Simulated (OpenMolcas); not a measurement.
# A workflow on GeH2Cl (SMILES [Cl][GeH2])

We compute the energy (ROHF/ANO-R0), then the energy (CASSCF(3,3)/ANO-R1), then the energy along one coordinate (CASPT2(3,3)/ANO-R1), then an energy scan (SC-NEVPT2(3,3)/ANO-R1), then the energy along one coordinate (MC-PDFT[tPBE](3,3)/ANO-R1) of GeH2Cl. 

The calculation is run with OpenMolcas 26.06.

### Step 1. The structure to begin with

The species is GeH2Cl (4 atoms), meant as a doublet with charge 0. SMILES: `[Cl][GeH2]`. The coordinates come from a PBE0-D4/def2-TZVP relaxation.

Bond lengths: Cl1–Ge2 2.156 Å, Ge2–H3 1.546 Å, Ge2–H4 1.546 Å. Angles: Cl1–Ge2–H3 106.8°, Cl1–Ge2–H4 106.8°, H3–Ge2–H4 112.3°.

### Step 2. A single-point energy at ROHF/ANO-R0 (sfX2C) (run 1)

File mol.xyz:

```xyz
4

Cl    -1.562900     0.305200     0.993500
Ge     0.106700    -0.451100    -0.141600
H      0.072700     0.259600    -1.514200
H      1.383400    -0.113700     0.662300
```

File step1.input:

```
>>> EXPORT MOLCAS_PRINT=2

&GATEWAY
 Coord=mol.xyz
 Basis=ANO-R0
 Group=NoSym

&SEWARD

&SCF
 UHF
 Spin=2
 PrOrbitals=0

&RASSCF
 FileOrb=$Project.UnaOrb
 Spin=2
 Nactel=1 0 0
 Inactive=25
 Ras2=1
 OutOrbitals=Canonical
 OrbListing=Nothing
```

Started as:

```bash
export MOLCAS_MEM=1860
pymolcas step1.input > step1.log
```

The program printed, shortened:

```text
--- Start Module: gateway ---
[...]
--- Stop Module: gateway /rc=_RC_ALL_IS_WELL_ ---
[...]
      Basis functions           29
[...]
--- Start Module: scf ---
[...]
       Convergence after  11 Iterations
[...]
::    Total SCF energy                              -2558.9764484080
[...]
      Total spin, S                                     0.5016231977
[...]
--- Stop Module: scf /rc=_RC_ALL_IS_WELL_ ---
[...]
--- Start Module: rasscf ---
[...]
      Number of active orbitals                  1
[...]
      Spin quantum number                      0.5
[...]
      Active orbitals                            1
[...]
      Number of CSFs                             1
[...]
      Number of root(s) required                 1
[...]
      Convergence after  8 iterations
[...]
      printout of CI-coefficients larger than  0.05 for root  1
      energy=   -2558.976036
      conf/sym  1     Coeff  Weight
             1  u   1.00000 1.00000
      Natural orbitals and occupation numbers for root  1
      sym 1:   1.000000
      ************************************************************************************************************************
      *                                                    Final results                                                     *
[...]
::    RASSCF root number  1 Total energy:  -2558.97603565
[...]
      Total electronic charge=   51.000000
      Total            charge=   -0.000000
[...]
      Dipole Moment (debye):
      Origin of the operator (angstrom)=   -0.4084   -0.2031    0.2111
                   X= -5.3542E-02               Y= -1.1098E+00               Z= -1.5792E-01           Total=  1.1223E+00
      Quadrupole Moment (debye*angstrom):
[...]
--- Stop Module: rasscf /rc=_RC_ALL_IS_WELL_ ---
[...]
```

Run time: 5.4 s. Hardware: 1 thread of AMD EPYC 7R43 (Zen 3), shared host; peak memory 0.41 GiB.

### Step 3. A single-point energy at CASSCF(3,3)/ANO-R1 (sfX2C) (run 2)

mol.xyz is that of step 2.

File step2.input:

```
* ClGeH2 CASSCF
>>> EXPORT MOLCAS_PRINT=2

&GATEWAY
  Coord
  mol.xyz
  Basis
  ANO-R0
  Group
  NoSym

&SEWARD

&RASSCF
  FileOrb
  $CurrDir/step1.RasOrb
  Alter
  2
  1 23 25
  1 27 28
  Spin
  2
  Nactel
  3 0 0
  Inactive
  24
  Ras2
  3
  OrbListing
  Nothing
>>> COPY $Project.RunFile RUNFIL1
>>> COPY $Project.RasOrb INPORB

&GATEWAY
  Coord
  mol.xyz
  Basis
  ANO-R1
  Group
  NoSym

&SEWARD
>>> COPY $Project.RunFile RUNFIL2

&EXPBAS

&RASSCF
  FileOrb
  $Project.ExpOrb
  Spin
  2
  Nactel
  3 0 0
  Inactive
  24
  Ras2
  3
  OrbListing
  Nothing
  OrbAppear
  Compact
```

Started as:

```bash
export MOLCAS_MEM=1860
pymolcas step2.input > step2.log
```

The program printed, shortened:

```text
--- Start Module: gateway ---
[...]
      Basis functions           29
[...]
      Number of active orbitals                  3
[...]
      Spin quantum number                      0.5
[...]
      Active orbitals                            3
[...]
      Number of CSFs                             8
[...]
      Number of root(s) required                 1
[...]
      Convergence after 16 iterations
[...]
      printout of CI-coefficients larger than  0.05 for root  1
      energy=   -2558.987505
      conf/sym  111     Coeff  Weight
             1  2u0  -0.99241 0.98489
             8  0u2  -0.11014 0.01213
      Natural orbitals and occupation numbers for root  1
      sym 1:   1.971050   1.000678   0.028271
      ************************************************************************************************************************
      *                                                    Final results                                                     *
[...]
::    RASSCF root number  1 Total energy:  -2558.98750549
[...]
      Basis functions           67
[...]
      Convergence after 16 iterations
[...]
::    RASSCF root number  1 Total energy:  -2559.25484783
[...]
      Total electronic charge=   51.000000
      Total            charge=   -0.000000
[...]
```

Run time: 17 s. Hardware: 1 thread of AMD EPYC 7R43 (Zen 3), shared host; peak memory 0.45 GiB.

(Part 1 of 4 ends here.)
